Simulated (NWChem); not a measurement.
|  | SMILES | formula | geometry optimised at |
|---|---|---|---|
| A | C1C(=O)CO1 | C3H4O2 | PBE-D3(BJ)/def2-SVP |
| B | CC=C(F)F | C3H4F2 | PBE-D3(BJ)/def2-SVP |
| C | FC[Si](F)(F)Cl | CH2ClF3Si | PBE0/def2-SVP |
| D | B(O)(C(F)(F)F)F | CHBF4O | PBE-D3(BJ)/def2-SVP |

### Question
Rank by dipole moment, lowest first, as NWChem gives it at BP86/6-31G*. Flexible species stand in one conformer each, which need not be the lowest.

### Answer
A (0.76 D), B (1.18 D), D (1.58 D), C (1.86 D)
